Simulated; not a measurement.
# Two structures of Cl: comparison of enthalpies under pressure from a Python script

At what pressure does Cl change structure? Wanted for two structures of Cl: a comparison of enthalpies under pressure.

Computed with an electronic-structure code, driven from Python. Level of theory: DFT PBE, plane waves, PAW.

**1. Starting point**

Cl Fm-3m: Symmetry: Fm-3m, No. 225, cubic system. The conventional cell has a = 4.470 Å, b = 4.470 Å, c = 4.470 Å, α = 90.00°, β = 90.00°, γ = 90.00°. Cl (site symmetry m-3m) has 12 Cl at 3.16 Å as nearest neighbours.

Cl Pm-3m: It takes space group Pm-3m (No. 221, cubic). Conventional cell: a = 2.910 Å, b = 2.910 Å, c = 2.910 Å, α = 90.00°, β = 90.00°, γ = 90.00°. Cl (site symmetry m-3m) is surrounded by 6 Cl at 2.91 Å.

No structure file is read: the coordinates are typed or built in the script.

**2. The script**

Input file transition.py:

```python
"""Pressure at which two phases of Cl cross."""

import warnings

import dft as az
import numpy as np
from tabulate import tabulate

XC = "pbe"
TOLERANCE = 1e-09
CUTOFF_EV = 460
KSPACING = 0.14
OCCUPATIONS = "fermi_dirac"
WIDTH_EV = 0.05


def fcc(a_site, a):
    return (
        az.Lattice.fcc(a)
        .space_group(225)
        .atom(a_site, [0, 0, 0])
        .primitive()
    )


def sc(first, a):
    return (
        az.Lattice.cubic(a)
        .space_group(221)
        .atom(first, [0, 0, 0])
    )


def run_phase(name, crystal, pressure=0.0):
    calc = (
        crystal.calculation()
        .functional(XC)
        .scf(tolerance=TOLERANCE)
        .basis(CUTOFF_EV)
        .kpoints(spacing=KSPACING)
        .occupations(OCCUPATIONS, width=WIDTH_EV)
    )
    calc = calc.relax(force_tolerance=0.01, max_steps=40, cell=True, pressure=pressure)
    return calc.run(threads=1)


def volume_per_atom(outcome):
    return abs(np.linalg.det(outcome.lattice.cell_ang)) / len(outcome.lattice.sites)

warnings.simplefilter("ignore", az.DeckWarning)

phases = {}
phases["fcc"] = fcc("Cl", 4.47)
phases["sc"] = sc("Cl", 2.91)

# enthalpy per atom at each pressure
pressures = [0, 20, 40, 60]
enthalpy, volume = {name: [] for name in phases}, {name: [] for name in phases}
for p in pressures:
    for name, crystal in phases.items():
        o = run_phase(name, crystal, pressure=p)
        volume[name].append(volume_per_atom(o))
        enthalpy[name].append(o.report["energy_sigma0_ev"] / len(o.lattice.sites) + p * volume[name][-1] / 160.21766)
gap = np.array(enthalpy["sc"]) - np.array(enthalpy["fcc"])
rows = [(p, va, vb, 1000 * d) for p, va, vb, d in zip(pressures, volume["fcc"], volume["sc"], gap)]
print(tabulate(rows, headers=["P (GPa)", "V fcc (A^3/atom)", "V sc (A^3/atom)", "H(sc) - H(fcc) (meV/atom)"], floatfmt=".4f", tablefmt="github"))
crossings = [p0 - g0 * (p1 - p0) / (g1 - g0) for p0, p1, g0, g1 in zip(pressures, pressures[1:], gap, gap[1:]) if g0 * g1 < 0]
print("crossing near", [round(float(p), 1) for p in crossings], "GPa") if crossings else print("no crossing in this range")
```

**3. The calls as engine input**

The engine receives this input (first run):

```yaml
crystal:
  lattice:
    bravais: fcc
    a: 4.47
  space_group: 225
  atoms:
    - { symbol: Cl, position: [0.0, 0.0, 0.0] }
  reduce_to_primitive: true
basis:
  ecutwfc: 460.0
kpoints:
  mp_grid:
    kspacing: 0.14
hamiltonian:
  xc: pbe
scf:
  convergence:
    dr2_threshold: 1.0e-09
  occupations:
    method: fermi_dirac
    width: 0.05
relax:
  f_tol: 0.01
  max_steps: 40
  cell:
    p_target: 0.0
```

**4. Launch**

Launch:

```bash
$ python transition.py
```

What it wrote:

```text
|   P (GPa) |   V fcc (A^3/atom) |   V sc (A^3/atom) |   H(sc) - H(fcc) (meV/atom) |
|-----------|--------------------|-------------------|-----------------------------|
|         0 |            21.2385 |           23.4126 |                   -253.8716 |
|        20 |            15.7208 |           17.6296 |                      2.2991 |
|        40 |            13.7378 |           15.4824 |                    229.6753 |
|        60 |            12.5228 |           14.1522 |                    439.9956 |
crossing near [19.8] GPa
```

Wall time 1.7 min (1 thread of Arm Neoverse V1, shared host); peak memory 0.42 GiB.

**5. Run by run**

From the records of these 8 runs:

| run | space group at the end | pressure asked (GPa) | energy from run 2 (meV/atom) | final volume (Å³/atom) | pressure (GPa) | SCF cycles in all | CPU time (s) |
| --- | --- | --- | --- | --- | --- | --- | --- |
| 1 | Fm-3m | 0 | 253.87 | 21.24 | 0.00 | 20 | 9.2 |
| 2 | Pm-3m | 0 | 0.00 | 23.41 | 0.00 | 21 | 9.9 |
| 3 | Fm-3m | 20 | 505.60 | 15.72 | 20.01 | 30 | 12 |
| 4 | Pm-3m | 20 | 269.62 | 17.63 | 20.01 | 31 | 12 |
| 5 | Fm-3m | 40 | 863.61 | 13.74 | 40.00 | 35 | 13 |
| 6 | Pm-3m | 40 | 657.72 | 15.48 | 39.96 | 32 | 13 |
| 7 | Fm-3m | 60 | 1237.22 | 12.52 | 59.99 | 38 | 14 |
| 8 | Pm-3m | 60 | 1067.02 | 14.15 | 59.99 | 38 | 15 |

Energies are extrapolated to zero smearing width, as in the script. 

Enthalpy H = E + pV of the second structure less the first:

```
pressure (GPa)  ΔH (meV/atom)
             0         -253.9
            20            2.3
            40          229.7
            60          440.0
```

**6. Path of the relaxation of run 1**

The steps of the relaxation:

| step | energy from step 1 (eV/cell) | largest force component (eV/Å) | pressure (GPa) | volume (Å³) |
| --- | --- | --- | --- | --- |
| 1 | 0.0000 | 0.0000 | -1.34 | 22.33 |
| 2 | -0.0038 | 0.0000 | -0.65 | 21.72 |
| 3 | -0.0048 | 0.0000 | 0.09 | 21.18 |
| 4 | -0.0048 | 0.0000 | 0.00 | 21.24 |
| 5 | -0.0048 | 0.0000 | 0.00 | 21.24 |

Step 1 is the start. Step 5 repeats the geometry before it on a plane-wave basis chosen anew for that cell, so its energy need not be comparable with the rows above.

Lengths and angles in the start's conventional setting:

«Before» is this run's own start.

|  | before | after | change |
| --- | --- | --- | --- |
| a (Å) | 4.470 | 4.396 | -1.7 % |
| b (Å) | 4.470 | 4.396 | -1.7 % |
| c (Å) | 4.470 | 4.396 | -1.7 % |
| volume (Å³/atom) | 22.33 | 21.24 | -4.9 % |
| shortest distance (Å) | 3.161 | 3.108 | -1.7 % |
| space group (0.01 Å) | Fm-3m | Fm-3m | same |

The run keeps the 48 symmetry operations of the start, so it could not have lowered the symmetry.

**7. The relaxation of run 6, step by step**

Step by step:

| step | energy from step 1 (eV/cell) | largest force component (eV/Å) | pressure (GPa) | volume (Å³) |
| --- | --- | --- | --- | --- |
| 1 | 0.0000 | 0.0000 | -1.51 | 24.64 |
| 2 | 0.0208 | 0.0000 | 4.35 | 21.21 |
| 3 | 0.2099 | 0.0000 | 16.92 | 18.11 |
| 4 | 0.6920 | 0.0000 | 41.82 | 15.33 |
| 5 | 0.6543 | 0.0000 | 39.96 | 15.48 |
| 6 | 0.6544 | 0.0000 | 39.96 | 15.48 |

Step 1 is the start. Step 6 repeats the geometry before it on a plane-wave basis chosen anew for that cell, so its energy need not be comparable with the rows above.

«Before» is this run's own start.

|  | before | after | change |
| --- | --- | --- | --- |
| a (Å) | 2.910 | 2.492 | -14.4 % |
| b (Å) | 2.910 | 2.492 | -14.4 % |
| c (Å) | 2.910 | 2.492 | -14.4 % |
| volume (Å³/atom) | 24.64 | 15.48 | -37.2 % |
| shortest distance (Å) | 2.910 | 2.492 | -14.4 % |
| space group (0.01 Å) | Pm-3m | Pm-3m | same |

The run keeps the 48 symmetry operations of the start, so it could not have lowered the symmetry.

Under a set pressure the enthalpy E + pV is minimised, so E itself may rise.

**8. Summary of results**

| quantity | value |
| --- | --- |
| runs compared | 8 |
| crossing of the enthalpies | near 20 GPa |

In words: The order turns near 20 GPa, to Fm-3m, the denser one there. Temperature and kinetics are left out, and mesh and smearing can move the crossing. In run 1, the volume shrank by 4.9 % over 3 moves, and the space group stayed Fm-3m. In run 6, the volume shrank by 37.2 % over 4 moves under the 40 GPa asked, and the space group stayed Pm-3m. What to keep in mind:
- At a fixed pressure a relaxation lowers the enthalpy F + PV, while F alone can rise.
- The program warned that this SCF threshold is loose for forces or stresses.
- No spin polarisation was allowed.
- Only these two structures are compared, at zero temperature and with their symmetry kept; either may be hypothetical, and another phase may be lower than both. Differences under 10 to 15 meV an atom lie within the error of mesh and functional.
- The cells are prototypes set up for this calculation and needn't exist.
- The script silences the warnings on its input, which a real study should read.
